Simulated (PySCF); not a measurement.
# C4H8BFO2: runs on many settings

Aim: see how C4H8BFO2 (`CC[C@@H]1OBO[C@H]1F`) answers to the choice of functional, basis, grid and SCF options, and what happens with inputs that are wrong on purpose.

Programs: PySCF 2.14.0, with density-fitted response routines of our own. Each step states its level of theory. These are calculated values for one molecule, in the gas phase or a continuum, unless marked as measured. Atoms are numbered from 0 throughout.

## (1) The starting structure

16 atoms, charge 0, multiplicity 1; geometry from: GFN2-xTB.

Bonds of the start (Å): C0–C1 1.52, C1–C2 1.53, C2–O3 1.42, O3–B4 1.35, B4–O5 1.37, O5–C6 1.38, C6–F7 1.38, C6–C2 1.55, C0–H8 1.09, C0–H9 1.09, C0–H10 1.09, C1–H11 1.09, C1–H12 1.09, C2–H13 1.10, B4–H14 1.16, C6–H15 1.10.

## (2) Nuclear shieldings: PBE0/pcSseg-1

What the job is given:

```
{"job": {"kind": "nmr", "xc": "PBE0", "basis": "pcSseg-1"}, "charge": 0, "multiplicity": 1}
C      2.131931     0.463961    -0.383660
C      1.044041    -0.254042     0.405954
C     -0.271216    -0.287489    -0.371411
O     -0.759775     1.024069    -0.598014
B     -1.954999     1.162315     0.008150
O     -2.351012     0.019773     0.656243
C     -1.424832    -0.969521     0.405754
F     -2.005527    -1.947389    -0.370681
H      2.347946    -0.068984    -1.306437
H      1.803368     1.469008    -0.633764
H      3.044659     0.527524     0.202744
H      1.346343    -1.281436     0.619110
H      0.873676     0.262745     1.353466
H     -0.133986    -0.779817    -1.341506
H     -2.579484     2.137876     0.008161
H     -1.118730    -1.469648     1.334479
```

Method: GIAO PBE0/pcSseg-1 NMR shielding, non-relativistic, gas phase.

Run with:

```sh
> OMP_NUM_THREADS=1 python probes_run.py task.json out
```

This one command runs all jobs of the session in turn.

The log of the run:

```text
coarse grid: 13648 points
cycle   1  E = -431.7360509057  dE =  1.226e+00  |g| = 9.094e-01  |ddm| = 3.428e+00
cycle   2  E = -431.5814796079  dE =  1.546e-01  |g| = 1.326e+00  |ddm| = 1.330e+00
cycle   3  E = -431.8808562743  dE = -2.994e-01  |g| = 7.566e-02  |ddm| = 8.397e-01
cycle   4  E = -431.8815899037  dE = -7.336e-04  |g| = 4.893e-02  |ddm| = 7.605e-02
cycle   5  E = -431.8820268113  dE = -4.369e-04  |g| = 1.220e-02  |ddm| = 3.454e-02
cycle   6  E = -431.8820499629  dE = -2.315e-05  |g| = 4.104e-03  |ddm| = 9.434e-03
cycle   7  E = -431.8820534900  dE = -3.527e-06  |g| = 5.189e-04  |ddm| = 3.171e-03
final grid: 133040 points
cycle   8  E = -431.9573302455  dE = -5.204e-05  |g| = 1.201e-02  |ddm| = 2.925e-02
cycle   9  E = -431.9573063881  dE =  2.386e-05  |g| = 1.684e-02  |ddm| = 1.729e-02
cycle  10  E = -431.9573578227  dE = -5.143e-05  |g| = 1.107e-03  |ddm| = 1.011e-02
cycle  11  E = -431.9573580774  dE = -2.547e-07  |g| = 2.722e-04  |ddm| = 1.014e-03
cycle  12  E = -431.9573580905  dE = -1.311e-08  |g| = 1.185e-04  |ddm| = 2.596e-04
cycle  13  E = -431.9573580929  dE = -2.408e-09  |g| = 3.481e-05  |ddm| = 9.062e-05
cycle  14  E = -431.9573580932  dE = -2.098e-10  |g| = 9.845e-06  |ddm| = 2.714e-05
converged SCF energy = -431.9573580932

GIAO shielding tensors (ppm)
atom      isotropic    diamagn.    paramagn.     s11        s22        s33       span
  0 C      174.105     245.926     -71.821    162.027    172.881    187.408     25.380
  1 C      153.845     249.062     -95.217    143.046    150.434    168.055     25.009
  2 C       97.527     249.317    -151.790     77.504     94.847    120.232     42.728
  3 O      172.307     394.337    -222.030     29.797    218.544    268.580    238.783
  4 B       72.422     199.870    -127.449     58.566     75.177     83.522     24.956
  5 O      144.406     393.173    -248.767     30.788    150.167    252.264    221.476
  6 C       66.933     248.548    -181.615     45.333     70.196     85.271     39.938
  7 F      301.635     472.619    -170.984    215.835    320.568    368.501    152.666
  8 H       30.733      29.230       1.504     26.584     28.442     37.175     10.591
  9 H       30.050      29.565       0.485     24.723     29.957     35.472     10.749
 10 H       30.515      27.997       2.518     25.838     27.679     38.028     12.191
 11 H       30.108      31.652      -1.544     25.162     29.585     35.576     10.413
 12 H       30.452      32.163      -1.711     25.982     30.615     34.759      8.777
 13 H       27.373      32.228      -4.855     24.985     26.559     30.575      5.590
 14 H       27.592      30.033      -2.441     24.890     26.148     31.737      6.847
 15 H       25.714      30.449      -4.735     23.433     25.746     27.963      4.529
```

Run time: 36 s. Hardware: 1 thread of Intel Xeon Platinum 8488C, shared host; peak memory 0.79 GiB.

The references, computed at this level on geometries of the same kind, shield at (ppm): 1H TMS 31.72, 13C TMS 186.9, 19F CFCl3 170.9, 17O H2O 336.1, 11B BF3·OEt2 100.1. Their shielding less the atom's gives the shift. The references are single molecules in the gas phase, so shifts against H2O, NH3, PH3, H3PO4 or CFCl3 are not on the usual liquid scales and can be off by tens of ppm. Atoms listed in one row are averaged.

| atoms | environment | σ (ppm) | δ (ppm) | δ scaled to CDCl3 |
| --- | --- | --- | --- | --- |
| C6 | sp3 CH bonded to F and O | 66.9 | 120.0 | 115.2 |
| C2 | sp3 CH bonded to O | 97.5 | 89.4 | 85.3 |
| C1 | sp3 CH2 | 153.8 | 33.1 | 30.4 |
| C0 | methyl carbon | 174.1 | 12.8 | 10.6 |
| H15 | hydrogen on an sp3 CH bonded to F and O | 25.71 | 6.00 | 5.76 |
| H13 | hydrogen on an sp3 CH bonded to O | 27.37 | 4.34 | 4.20 |
| H14 | hydrogen on a boron bonded to 2 O, in a 5-membered ring | 27.59 | 4.13 | – |
| H11 | hydrogen on an sp3 CH2 | 30.11 | 1.61 | 1.62 |
| H8, H9, H10 | hydrogen on a methyl carbon | 30.43 | 1.28 | 1.32 |
| H12 | hydrogen on an sp3 CH2 | 30.45 | 1.27 | 1.30 |
| O5 | oxygen bonded to C, B, in a 5-membered ring | 144.4 | 191.7 | – |
| O3 | oxygen bonded to C, B, in a 5-membered ring | 172.3 | 163.8 | – |
| B4 | boron bonded to 2 O, H, in a 5-membered ring | 72.4 | 27.6 | – |
| F7 | fluorine on an sp3 carbon | 301.6 | -130.7 | – |

The scaled column applies a straight-line fit of computed shieldings to shifts measured in CDCl3; 19F shifts take a fit of their own (root-mean-square error 0.16 ppm for H, 1.9 ppm for C).

The run also stored atomic charges by several schemes (e):

| atoms | Mulliken | IAO | Hirshfeld | ESP fit |
| --- | --- | --- | --- | --- |
| C0 | -0.26 | -0.42 | -0.12 | -0.18 |
| C1 | -0.25 | -0.26 | -0.07 | 0.00 |
| C2 | -0.05 | 0.05 | 0.04 | -0.06 |
| O3 | -0.47 | -0.40 | -0.17 | -0.44 |
| B4 | 0.49 | 0.37 | 0.22 | 0.66 |
| O5 | -0.47 | -0.40 | -0.18 | -0.50 |
| C6 | 0.47 | 0.34 | 0.13 | 0.52 |
| F7 | -0.32 | -0.32 | -0.12 | -0.28 |

Mayer bond orders: C0–C1 1.06, C1–C2 1.00, C2–O3 0.86, O3–B4 1.19, B4–O5 1.10, O5–C6 0.96, C6–F7 0.90, C6–C2 1.02.

Ring of atoms C2, O3, B4, O5, C6: NICS(0) -5.6, NICS(1) -3.2, NICS(1)zz -5.0 ppm (means of both faces). The ring holds saturated atoms, so no π current runs round it: these values come from its σ bonds, any local π bonds and neighbouring rings, and say nothing of aromaticity.

The fields below are evaluated on a grid from the run's orbitals.

Frontier orbitals at PBE0/pcSseg-1, with the share of their density that lies nearest to each atom:

| orbital | energy (eV) | lies on |
| --- | --- | --- |
| HOMO | -8.90 | O3 40 %; O5 19 %; H13 9 % |
| LUMO | 0.54 | B4 45 %; H14 20 %; O3, O5 about 12 % each |

ELF in a plane through or near 6 of the atoms.

Ten even steps from '0' (0.00) to '9' (1.00):
```
0000000000000000000000000000
0000000000000000000000000000
0000000000000000000110000000
0000000000000000029999200000
0000000000000000039999800000
0000000599600232149999910000
0000001799920576435998400000
0000022599710478836131000000
0001488767410146534763100000
0003899926865642017368510000
0002799868634866548688620000
0000133214645647522533200000
0000000007998204744200000000
0000000029999104774100000000
0000000029998002320000000000
0000000000220000000000000000
0000000000000000000000000000
0000000000000000000000000000
0000000000000000000000000000
0000000000000000000000000000
```
The map spans 11.3 Å across and 9.8 Å up, centred on the molecule. Atoms in the plane (x, y in Å): C1 (-1.0, -0.4), B4 (1.9, 1.3), O5 (2.4, 0.1), C6 (1.5, -0.9), H11 (-1.2, -1.5), H14 (2.4, 2.3).

On the surface of density 0.002 e/bohr³ the electrostatic potential runs from -1.15 V near O5 to 1.20 V near H15.

## (3) Ultraviolet spectrum: PBE0/def2-SVPD

Settings changed since step 2:

```diff
@@ -1,2 +1,2 @@
-{"job": {"kind": "nmr", "xc": "PBE0", "basis": "pcSseg-1"}, "charge": 0, "multiplicity": 1}
+{"job": {"kind": "uv", "xc": "PBE0", "basis": "def2-SVPD", "nstates": 6, "ntriplets": 2}, "charge": 0, "multiplicity": 1}
 C      2.131931     0.463961    -0.383660
```

Level: TDDFT PBE0/def2-SVPD, vertical, gas phase, core orbitals frozen in the response.

The log of the run:

```text
coarse grid: 13648 points
cycle   1  E = -431.4946511870  dE =  1.159e+00  |g| = 8.615e-01  |ddm| = 5.842e+00
cycle   2  E = -431.3396457448  dE =  1.550e-01  |g| = 1.274e+00  |ddm| = 2.972e+00
cycle   3  E = -431.6327321771  dE = -2.931e-01  |g| = 7.232e-02  |ddm| = 1.808e+00
cycle   4  E = -431.6334074918  dE = -6.753e-04  |g| = 4.659e-02  |ddm| = 1.540e-01
cycle   5  E = -431.6338286332  dE = -4.211e-04  |g| = 1.172e-02  |ddm| = 6.816e-02
cycle   6  E = -431.6338511448  dE = -2.251e-05  |g| = 3.980e-03  |ddm| = 1.987e-02
cycle   7  E = -431.6338546420  dE = -3.497e-06  |g| = 4.532e-04  |ddm| = 5.856e-03
final grid: 133040 points
cycle   8  E = -431.7085649344  dE = -5.267e-05  |g| = 1.112e-02  |ddm| = 1.423e-01
cycle   9  E = -431.7085433103  dE =  2.162e-05  |g| = 1.560e-02  |ddm| = 3.779e-02
cycle  10  E = -431.7085899346  dE = -4.662e-05  |g| = 1.056e-03  |ddm| = 2.170e-02
cycle  11  E = -431.7085901790  dE = -2.444e-07  |g| = 2.670e-04  |ddm| = 1.908e-03
cycle  12  E = -431.7085901921  dE = -1.316e-08  |g| = 1.116e-04  |ddm| = 4.844e-04
cycle  13  E = -431.7085901944  dE = -2.272e-09  |g| = 3.597e-05  |ddm| = 1.860e-04
cycle  14  E = -431.7085901947  dE = -2.357e-10  |g| = 9.697e-06  |ddm| = 6.108e-05
converged SCF energy = -431.7085901947

Static polarisability (au): isotropic 65.672, principal 56.890 66.189 73.938

Singlet excitations
state   eV       nm        f      main configurations
  1   8.1414    152.3   0.06038   H->L 0.88
  2   8.3340    148.8   0.02115   H-1->L 0.91
  3   8.4022    147.6   0.00584   H->L+1 0.90
  4   8.7709    141.4   0.01403   H-1->L+1 0.93
  5   8.9144    139.1   0.00092   H-2->L 0.46, H-4->L 0.45
  6   9.0568    136.9   0.01721   H->L+2 0.57, H->L+3 0.34

Triplet excitations (Tamm-Dancoff, eV): 7.1706 8.0308
```

It took 54 s on 1 thread of Intel Xeon Platinum 8488C, shared host; peak memory 0.93 GiB.

Frontier orbitals and where they lie:

| orbital | eV | atoms |
| --- | --- | --- |
| HOMO−3 | -10.30 | O5 20 %, C1 17 %, C0 17 % |
| HOMO−2 | -10.04 | C0 21 %, C1 19 %, O3 10 % |
| HOMO−1 | -9.31 | C2 18 %, F7 18 %, C6 16 % |
| HOMO | -8.96 | O3 38 %, O5 17 %, C2 12 % |
| LUMO | 0.36 | B4 39 %, O3 19 %, O5 17 % |
| LUMO+1 | 0.55 | B4 31 %, C0 11 %, C1 11 % |
| LUMO+2 | 1.12 | B4 21 %, C0 17 %, H8 10 % |

With each of the 6 states as a Gaussian band of 0.4 eV half-width at 1/e, the curve within the window shown has maxima at 151 nm (ε 3,400) L/(mol cm). Beyond the last state computed it falls off for lack of states. The curve at chosen wavelengths:

| nm | ε (L/mol/cm) |
| --- | --- |
| 133 | 477 |
| 134 | 630 |
| 135 | 789 |
| 137 | 1083 |
| 138 | 1204 |
| 139 | 1306 |
| 140 | 1398 |
| 142 | 1603 |
| 143 | 1747 |
| 144 | 1930 |
| 145 | 2155 |
| 147 | 2687 |
| 148 | 2951 |
| 149 | 3178 |
| 150 | 3343 |
| 152 | 3409 |
| 153 | 3299 |
| 154 | 3100 |
| 155 | 2831 |
| 157 | 2168 |
| 158 | 1821 |
| 159 | 1490 |
| 160 | 1187 |
| 162 | 701 |
| 163 | 520 |
| 164 | 377 |

Leading natural transition orbitals of singlet state 1: the hole lies on O3 36 %; O5 21 %; H13 9 %; the particle on B4 40 %; H14 25 %; O3, O5 about 10 % each.

Ground-state properties from the same run:

| property | computed |
| --- | --- |
| dipole moment (D) | 2.47 |
| polarisability (Å³) | 9.73 |
| HOMO–LUMO gap (eV) | 9.32 |
| −ε(HOMO) (eV) | 8.96 |

## (4) J couplings: PW91/SBKJC-VDZ

Settings changed since step 3:

```diff
@@ -1,2 +1,2 @@
-{"job": {"kind": "uv", "xc": "PBE0", "basis": "def2-SVPD", "nstates": 6, "ntriplets": 2}, "charge": 0, "multiplicity": 1}
+{"job": {"kind": "j", "xc": "PW91", "basis": "SBKJC-VDZ", "scf": {"guess": "random", "max_cycle": 67}}, "charge": 0, "multiplicity": 1}
 C      2.131931     0.463961    -0.383660
```

Method: PW91/SBKJC-VDZ indirect spin-spin coupling, non-relativistic, gas phase.

The log of the run:

```text
start from random orthonormal orbitals
final grid: 133040 points
cycle   1  E = -46.0105241966  dE = -2.039e+01  |g| = 7.313e+00  |ddm| = 9.845e+02
cycle   2  E = 112.4968392335  dE =  1.585e+02  |g| = 8.071e+00  |ddm| = 3.246e+02
cycle   3  E = -31.2225290285  dE = -1.437e+02  |g| = 7.147e+00  |ddm| = 3.233e+02
cycle   4  E = -61.5231489248  dE = -3.030e+01  |g| = 5.602e+00  |ddm| = 4.788e+01
cycle   5  E = -85.0394244566  dE = -2.352e+01  |g| = 2.139e+00  |ddm| = 5.173e+01
cycle   6  E = -82.5866374274  dE =  2.453e+00  |g| = 2.769e+00  |ddm| = 7.377e+00
cycle   7  E = -86.2150160359  dE = -3.628e+00  |g| = 6.950e-01  |ddm| = 5.600e+00
cycle   8  E = -86.2630834035  dE = -4.807e-02  |g| = 6.203e-01  |ddm| = 2.100e+00
cycle   9  E = -86.3305982987  dE = -6.751e-02  |g| = 2.604e-01  |ddm| = 7.730e-01
cycle  10  E = -86.3412733508  dE = -1.068e-02  |g| = 1.869e-01  |ddm| = 3.113e-01
cycle  11  E = -86.3510053875  dE = -9.732e-03  |g| = 1.018e-01  |ddm| = 4.997e-01
cycle  12  E = -86.3533915106  dE = -2.386e-03  |g| = 4.095e-02  |ddm| = 2.572e-01
cycle  13  E = -86.3536676511  dE = -2.761e-04  |g| = 2.246e-02  |ddm| = 7.398e-02
cycle  14  E = -86.3537716548  dE = -1.040e-04  |g| = 5.263e-03  |ddm| = 3.215e-02
cycle  15  E = -86.3537791627  dE = -7.508e-06  |g| = 1.171e-03  |ddm| = 1.257e-02
cycle  16  E = -86.3537794071  dE = -2.444e-07  |g| = 6.990e-04  |ddm| = 2.568e-03
cycle  17  E = -86.3537795177  dE = -1.106e-07  |g| = 2.128e-04  |ddm| = 1.391e-03
cycle  18  E = -86.3537795185  dE = -8.284e-10  |g| = 2.208e-04  |ddm| = 5.550e-04
cycle  19  E = -86.3537795282  dE = -9.690e-09  |g| = 3.869e-05  |ddm| = 2.850e-04
cycle  20  E = -86.3537795286  dE = -3.980e-10  |g| = 1.348e-05  |ddm| = 8.973e-05
converged SCF energy = -86.3537795286

Indirect spin-spin couplings (Hz)
  i      j    bonds     total        FC       PSO       DSO        SD
  0 C    1 C    1     -0.108     0.000    -0.284     0.175         -
  0 C    2 C    2     -0.057     0.000    -0.104     0.047         -
  0 C    3 O    3      0.004    -0.000     0.017    -0.013         -
  0 C    6 C    3      0.001     0.000     0.018    -0.016         -
  0 C    8 H    1      1.265    -0.006     0.643     0.627         -
  0 C    9 H    1      1.189    -0.008     0.570     0.627         -
  0 C   10 H    1      1.307     0.003     0.704     0.600         -
  0 C   11 H    2     -0.021     0.001     0.035    -0.057         -
  0 C   12 H    2      0.020     0.001     0.056    -0.037         -
  0 C   13 H    3      0.099    -0.000     0.026     0.073         -
  1 C    2 C    1     -0.550     0.000    -0.786     0.236         -
  1 C    3 O    2      0.021    -0.000     0.046    -0.025         -
  1 C    4 B    3     -0.051     0.000    -0.008    -0.036    -0.007
  1 C    5 O    3      0.006    -0.000    -0.000     0.006         -
  1 C    6 C    2     -0.032     0.000    -0.095     0.063         -
  1 C    7 F    3      0.011     0.000     0.208    -0.052    -0.145
  1 C    8 H    2      0.039     0.001     0.070    -0.032         -
  1 C    9 H    2      0.065     0.001     0.077    -0.012         -
  1 C   10 H    2      0.060     0.002     0.108    -0.050         -
  1 C   11 H    1      1.308     0.004     0.510     0.794         -
  1 C   12 H    1      1.288     0.003     0.465     0.819         -
  1 C   13 H    2     -0.014     0.001    -0.078     0.063         -
  1 C   15 H    3      0.166    -0.000    -0.028     0.194         -
  2 C    3 O    1     -0.271    -0.000    -0.102    -0.168         -
  2 C    4 B    2     -0.230     0.000    -0.226     0.023    -0.028
  2 C    5 O    2      0.558    -0.000     0.588    -0.030         -
  2 C    6 C    1     -0.781     0.000    -1.062     0.280         -
  2 C    7 F    2      0.742    -0.000    -0.475     0.209     1.008
  2 C    8 H    3      0.069    -0.000    -0.045     0.114         -
  2 C    9 H    3      0.063    -0.000    -0.052     0.115         -
  2 C   10 H    3     -0.087    -0.001     0.083    -0.170         -
  2 C   11 H    2      0.118     0.002    -0.010     0.126         -
  2 C   12 H    2      0.010     0.001    -0.128     0.136         -
  2 C   13 H    1      0.793     0.008    -0.266     1.050         -
  2 C   14 H    3     -0.198    -0.001     0.035    -0.232         -
  2 C   15 H    2     -0.045     0.001    -0.152     0.106         -
  3 O    4 B    1      3.933     0.000     4.407    -0.166    -0.308
  3 O    6 C    2      0.566     0.000     0.602    -0.036         -
  3 O    7 F    3     -0.152     0.000     0.082     0.028    -0.261
  3 O    9 H    4     -0.258    -0.000    -0.116    -0.142         -
  3 O   11 H    3      0.091     0.001    -0.025     0.115         -
  3 O   12 H    3     -0.158     0.000    -0.102    -0.056         -
  3 O   13 H    2     -0.501    -0.000    -0.447    -0.054         -
  3 O   14 H    2      0.834    -0.000     0.845    -0.010         -
  3 O   15 H    3      0.270     0.000     0.162     0.108         -
  4 B    5 O    1      3.510     0.000     3.835    -0.169    -0.156
  4 B    6 C    2     -0.317     0.000    -0.304     0.034    -0.047
  4 B    7 F    3      0.050    -0.000     0.402    -0.149    -0.204
  4 B    8 H    5     -0.171    -0.000     0.065    -0.241     0.005
  4 B   10 H    5     -0.158    -0.000     0.068    -0.225    -0.000
  4 B   11 H    4     -0.275    -0.000     0.046    -0.307    -0.014
  4 B   13 H    3     -0.444    -0.001    -0.092    -0.323    -0.028
  4 B   14 H    1      1.540     0.009    -0.023     0.992     0.561
  4 B   15 H    3     -0.469    -0.001    -0.073    -0.381    -0.015
  5 O    6 C    1      2.277    -0.000     2.457    -0.180         -
  5 O    7 F    2    -12.613    -0.000    -7.681    -0.088    -4.845
  5 O   13 H    3      0.292     0.000     0.192     0.100         -
  5 O   14 H    2      0.693     0.000     0.710    -0.017         -
  5 O   15 H    2      0.093    -0.001     0.121    -0.027         -
  6 C    7 F    1     13.466     0.001    -0.035     1.290    12.211
  6 C   11 H    3      0.112    -0.000    -0.061     0.174         -
  6 C   12 H    3      0.145    -0.000    -0.037     0.182         -
  6 C   13 H    2      0.062     0.001    -0.115     0.176         -
  6 C   14 H    3     -0.234    -0.002    -0.006    -0.226         -
  6 C   15 H    1      0.845     0.005    -0.264     1.104         -
  7 F   11 H    4      0.582     0.000     0.800     0.028    -0.247
  7 F   12 H    4      0.241     0.000     0.722    -0.555     0.074
  7 F   13 H    3     -0.132    -0.005     0.006     0.756    -0.888
  7 F   14 H    4      0.316    -0.001     0.940    -0.690     0.068
  7 F   15 H    2     -0.349    -0.006     3.202     0.207    -3.751
  8 H    9 H    2    -11.168   -10.351     0.670    -1.487         -
  8 H   10 H    2    -11.153   -10.310     0.796    -1.639         -
  8 H   11 H    3      2.651     2.898     0.032    -0.279         -
  8 H   12 H    3      8.407     9.253     0.708    -1.554         -
  8 H   13 H    4      0.412    -0.125    -0.504     1.041         -
  8 H   14 H    6     -0.383    -0.005     0.223    -0.601         -
  8 H   15 H    5     -0.248    -0.017     0.296    -0.527         -
  9 H   10 H    2    -11.233   -10.384     0.747    -1.596         -
  9 H   11 H    3      8.899     9.747     0.715    -1.563         -
  9 H   12 H    3      2.232     2.472     0.015    -0.255         -
  9 H   13 H    4     -0.251    -0.134     0.049    -0.166         -
  9 H   14 H    6     -0.158    -0.005     0.015    -0.169         -
  9 H   15 H    5     -0.314    -0.018     0.340    -0.635         -
 10 H   11 H    3      2.052     2.363     0.096    -0.407         -
 10 H   12 H    3      2.331     2.565     0.017    -0.251         -
 10 H   13 H    4     -0.618    -0.215     0.432    -0.835         -
 10 H   14 H    6     -0.367    -0.032     0.222    -0.557         -
 10 H   15 H    5     -0.206    -0.049     0.258    -0.415         -
 11 H   12 H    2    -10.480   -10.007     0.664    -1.136         -
 11 H   13 H    3      1.595     1.597     0.035    -0.036         -
 11 H   15 H    4      0.540    -0.041    -0.476     1.057         -
 12 H   13 H    3      7.370     8.083     0.716    -1.430         -
 12 H   15 H    4      0.393    -0.104    -0.406     0.903         -
 13 H   14 H    4     -1.574    -0.865     0.327    -1.035         -
 13 H   15 H    3      1.304     1.813     0.485    -0.994         -
 14 H   15 H    4     -1.189    -0.419     0.347    -1.117         -
```

Run time: 17 s. Hardware: 1 thread of Intel Xeon Platinum 8488C, shared host.

The run ended normally, but its values are not to be used for the molecule: the basis SBKJC-VDZ leaves the core to a potential or lacks core functions, which properties at the nuclei need. Its HOMO lies at -7.47 eV, against -8.90 eV in step 2 (PBE0/pcSseg-1), a different level, so the two don't compare directly.

(Continued in part 2 of 2.)
